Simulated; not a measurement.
# Mg8Si4O16 slab, Mg8Si4CO17 slab: single point, part 2 of 2

Aim: for Mg8Si4O16 slab, Mg8Si4CO17 slab, 7 runs in a chain (single point).

DFT r2SCAN, scalar-relativistic, plane waves, PAW, and further levels as typed in the inputs.

**7. Single point: Mg8Si4CO17 slab, PBE+D4**

It takes the final geometry of an earlier run.

Input file input.yaml:

```yaml
crystal:
  lattice:
    - [4.756, 0.0, 0.0]
    - [0.0, 5.98, 0.0]
    - [0.0, 0.0, 26.6476564]
  atoms:
    - { symbol: Mg, position: [0.0, 0.0, 0.4042411099] }
    - { symbol: Mg, position: [0.5080284103, 0.0080216756, 0.5960721846] }
    - { symbol: Mg, position: [0.0, 0.5, 0.4042411099] }
    - { symbol: Mg, position: [0.5080422903, 0.4921311665, 0.5960994006] }
    - { symbol: Mg, position: [0.9972791546, 0.2500497872, 0.5113222554] }
    - { symbol: Mg, position: [0.4896672847, 0.7500046799, 0.4886200494] }
    - { symbol: Mg, position: [0.0323094867, 0.7501125928, 0.6671275651] }
    - { symbol: Mg, position: [0.5085, 0.25, 0.3189773942] }
    - { symbol: Si, position: [0.4265, 0.25, 0.4402464526] }
    - { symbol: Si, position: [0.9248830062, 0.7500514398, 0.5571272501] }
    - { symbol: Si, position: [0.5735, 0.75, 0.3682357673] }
    - { symbol: Si, position: [0.0853465373, 0.2500903715, 0.6347839086] }
    - { symbol: O, position: [0.7659, 0.25, 0.4393271672] }
    - { symbol: O, position: [0.2652356419, 0.7500635206, 0.5611431921] }
    - { symbol: O, position: [0.2341, 0.75, 0.3691550526] }
    - { symbol: O, position: [0.7480675244, 0.2500191502, 0.6289468239] }
    - { symbol: O, position: [0.2329338623, 0.2501169377, 0.5770480667] }
    - { symbol: O, position: [0.7216, 0.75, 0.4245036911] }
    - { symbol: O, position: [0.7663320856, 0.7500586849, 0.6138504606] }
    - { symbol: O, position: [0.2784, 0.25, 0.3839785288] }
    - { symbol: O, position: [0.2775, 0.0331, 0.4667142098] }
    - { symbol: O, position: [0.7762964669, 0.9691246617, 0.5313760214] }
    - { symbol: O, position: [0.7225, 0.5331, 0.34176801] }
    - { symbol: O, position: [0.222914835, 0.475411625, 0.6604773095] }
    - { symbol: O, position: [0.7225, 0.9669, 0.34176801] }
    - { symbol: O, position: [0.2230636308, 0.0247665495, 0.6604519897] }
    - { symbol: O, position: [0.2775, 0.4669, 0.4667142098] }
    - { symbol: O, position: [0.7762903137, 0.5309754034, 0.5313787396] }
    - { symbol: C, position: [-0.3094198119, 0.7545350989, 0.7316176626] }
    - { symbol: O, position: [-0.4827233839, 0.7570759452, 0.7606280148] }
scf:
  occupations: { method: gaussian, width: 0.02 }
output:
  forces: true
hamiltonian:
  xc: pbe
  dispersion: d4
kpoints:
  mp_grid: { grid: [4, 3, 1] }
efield:
  axis: 3
  dipole_correction: true
```

Run with:

```console
> dft run input.yaml --threads 8 --pin off --max-ram 12288MiB --backend cpu --events-out ev --progress --plain --runs-dir out
```

What it wrote, shortened:

```text
Warning: RAYON_NUM_THREADS=8 ignored (pool sized by the plan → 8); use --threads N
[...]
Pseudopotentials: kind: paw
Pseudopotential: Mg, paw, valence charge 10, recommended cutoff 420 eV (normal), Mg.paw
Pseudopotential: Si, paw, valence charge 4, recommended cutoff 420 eV (normal), Si.paw
Pseudopotential: O, paw, valence charge 6, recommended cutoff 420 eV (normal), O.paw
Pseudopotential: C, paw, valence charge 4, recommended cutoff 420 eV (normal), C.paw
Functional definition: PBE
[...]
Crystal: 30 atoms, lattice volume = 757.883 Å³
Basis set: ecut = 420 eV, 14745 PW (Γ), exchange–correlation on 64×80×360 points (8 copies of the dense FFT grid, shifted against one another)
Bands: 131, of which v1, the nominal top of the filled ones, is band 101 counted from 1 (100 counted from 0)
Symmetry: 1 space group operations
Space group: P1 (ITA 1), of the structure as read, at distance tolerance 9.1e-5 Å
k-points: 7 of 12 (time reversal used)
[...]
WARN: dispersion: an atom stands within reach of a switch of its C6 between two reference coordination numbers of its element: through that C6 alone, e_disp changes by 0.025 eV or more while the distances to its neighbours run over a stretch of 0.05 Å that contains this geometry (sites [...]
SCF converged after 9 iterations
Free energy (F): -27868.682251 eV
[...]
E sigma→0 (E₀):  -27868.682251 eV
Fermi energy:    0.893619 eV
Dipole field:    D = -0.038817 V/Å  (p = -0.162578 e·Å, saw-weighted, corrected)
Work function:   Φ+ = 3.7763 eV   Φ− = 2.7419 eV
Levels:          The Fermi level and band energies are counted from a zero that moves with the ramp; work functions are not
[...]
--- Forces (eV/Å), atoms counted from 1 ---
  atom   1  Mg     0.00837281    -0.51421352    -0.24205281
  atom   2  Mg     0.00246067    -0.00021019     0.02743990
  atom   3  Mg     0.00832668     0.51428770    -0.24242386
  atom   4  Mg     0.00256114     0.00005382     0.02746630
  atom   5  Mg    -0.00251321     0.00005629     0.00746677
  atom   6  Mg    -0.00006105    -0.00001052    -0.01294974
  atom   7  Mg     0.00974972     0.00035980     0.01722590
  atom   8  Mg     1.14295678     0.00000343     3.24013569
[...]
--- Band table (eV; the first three rows and the last of 7) ---
[...]
```

It took 16 s on 8 threads of Arm Neoverse V1, shared host; peak memory 2.9 GiB.

**8. Single point: Mg8Si4O16 slab**

It takes the final geometry of an earlier run.

Input file input.yaml:

```yaml
crystal:
  lattice:
    - [4.756, 0.0, 0.0]
    - [0.0, 5.98, 0.0]
    - [0.0, 0.0, 26.6476564]
  atoms:
    - { symbol: Mg, position: [0.0, 0.0, 0.4042411099] }
    - { symbol: Mg, position: [0.5092164347, 0.0086190109, 0.5960255136] }
    - { symbol: Mg, position: [0.0, 0.5, 0.4042411099] }
    - { symbol: Mg, position: [0.5092164347, 0.4913809891, 0.5960255136] }
    - { symbol: Mg, position: [0.9971337068, 0.25, 0.5112925794] }
    - { symbol: Mg, position: [0.4898508969, 0.75, 0.4886220544] }
    - { symbol: Mg, position: [0.0463342207, 0.75, 0.6653676199] }
    - { symbol: Mg, position: [0.5085, 0.25, 0.3189773942] }
    - { symbol: Si, position: [0.4265, 0.25, 0.4402464526] }
    - { symbol: Si, position: [0.9248422297, 0.75, 0.5572509964] }
    - { symbol: Si, position: [0.5735, 0.75, 0.3682357673] }
    - { symbol: Si, position: [0.0852838568, 0.25, 0.634114202] }
    - { symbol: O, position: [0.7659, 0.25, 0.4393271672] }
    - { symbol: O, position: [0.265180922, 0.75, 0.5614694491] }
    - { symbol: O, position: [0.2341, 0.75, 0.3691550526] }
    - { symbol: O, position: [0.7487972937, 0.25, 0.6280802221] }
    - { symbol: O, position: [0.2338968942, 0.25, 0.5764476357] }
    - { symbol: O, position: [0.7216, 0.75, 0.4245036911] }
    - { symbol: O, position: [0.7673482432, 0.75, 0.6143001832] }
    - { symbol: O, position: [0.2784, 0.25, 0.3839785288] }
    - { symbol: O, position: [0.2775, 0.0331, 0.4667142098] }
    - { symbol: O, position: [0.7761689553, 0.9686656627, 0.5314332528] }
    - { symbol: O, position: [0.7225, 0.5331, 0.34176801] }
    - { symbol: O, position: [0.2247758614, 0.4737137182, 0.6598341714] }
    - { symbol: O, position: [0.7225, 0.9669, 0.34176801] }
    - { symbol: O, position: [0.2247758614, 0.0262862818, 0.6598341714] }
    - { symbol: O, position: [0.2775, 0.4669, 0.4667142098] }
    - { symbol: O, position: [0.7761689553, 0.5313343373, 0.5314332528] }
scf:
  occupations: { method: gaussian, width: 0.02 }
output:
  forces: true
hamiltonian:
  xc: pbe
  dispersion: d4
kpoints:
  mp_grid: { grid: [4, 3, 1] }
efield:
  axis: 3
  dipole_correction: true
```

Run with:

```console
> dft run input.yaml --threads 8 --pin off --max-ram 12288MiB --backend cpu --events-out ev --progress --plain --runs-dir out
```

What it wrote, shortened:

```text
Warning: RAYON_NUM_THREADS=8 ignored (pool sized by the plan → 8); use --threads N
[...]
Pseudopotentials: kind: paw
Pseudopotential: Mg, paw, valence charge 10, recommended cutoff 420 eV (normal), Mg.paw
Pseudopotential: Si, paw, valence charge 4, recommended cutoff 420 eV (normal), Si.paw
Pseudopotential: O, paw, valence charge 6, recommended cutoff 420 eV (normal), O.paw
Functional definition: PBE
[...]
Crystal: 28 atoms, lattice volume = 757.883 Å³
Basis set: ecut = 420 eV, 14745 PW (Γ), exchange–correlation on 64×80×360 points (8 copies of the dense FFT grid, shifted against one another)
Bands: 124, of which v1, the nominal top of the filled ones, is band 96 counted from 1 (95 counted from 0)
Symmetry: 2 space group operations
Space group: Pm (ITA 6), of the structure as read, at distance tolerance 9.1e-5 Å
k-points: 6 of 12 (time reversal used)
[...]
WARN: dispersion: an atom stands within reach of a switch of its C6 between two reference coordination numbers of its element: through that C6 alone, e_disp changes by 0.025 eV or more while the distances to its neighbours run over a stretch of 0.05 Å that contains this geometry (sites [...]
SCF converged after 8 iterations
Free energy (F): -27051.491172 eV
[...]
E sigma→0 (E₀):  -27051.491172 eV
Fermi energy:    0.475441 eV
Dipole field:    D = -0.065884 V/Å  (p = -0.275945 e·Å, saw-weighted, corrected)
Work function:   Φ+ = 4.4973 eV   Φ− = 2.7416 eV
Levels:          The Fermi level and band energies are counted from a zero that moves with the ramp; work functions are not
[...]
--- Forces (eV/Å), atoms counted from 1 ---
  atom   1  Mg     0.01138933    -0.51576111    -0.24280346
  atom   2  Mg     0.00251560     0.00220881     0.03519308
  atom   3  Mg     0.01138933     0.51576111    -0.24280346
  atom   4  Mg     0.00251560    -0.00220881     0.03519308
  atom   5  Mg    -0.00225342    -0.00000000     0.01041469
  atom   6  Mg    -0.00046735     0.00000000    -0.00877162
  atom   7  Mg    -0.00356493    -0.00000000     0.03793660
  atom   8  Mg     1.14273503    -0.00000000     3.24001372
[...]
--- Band table (eV; the first three rows and the last of 6) ---
[...]
```

It took 11 s on 8 threads of Arm Neoverse V1, shared host; peak memory 2.3 GiB.

**9. Results**

This closing draws on all 2 parts.

```
step           system         level  energy (eV)  gap on the mesh (eV)  time
   2   Mg8Si4O16 slab        r2SCAN   -27104.172                  2.49  25 s
   3  Mg8Si4CO17 slab  r2SCAN+rVV10   -27912.448                  2.43  59 s
   4   Mg8Si4O16 slab  r2SCAN+rVV10   -27094.120                  2.43  40 s
   5  Mg8Si4CO17 slab           LDA   -27364.319                  2.00  16 s
   6   Mg8Si4O16 slab           LDA   -26568.102                  2.01  11 s
   7  Mg8Si4CO17 slab        PBE+D4   -27868.682                  1.89  16 s
   8   Mg8Si4O16 slab        PBE+D4   -27051.491                  1.89  11 s
```

Totals of different systems or levels have different zeros; only balanced differences at one level mean anything.

**Reading.** The log warns that the dispersion term switches its coefficients with the atoms' coordination near these geometries, so kinks or extra dips may come from it and not from the bonding.

The gaps are Kohn-Sham values of a semilocal functional, not quasiparticle or optical gaps. Such gaps usually fall short of the measured ones.
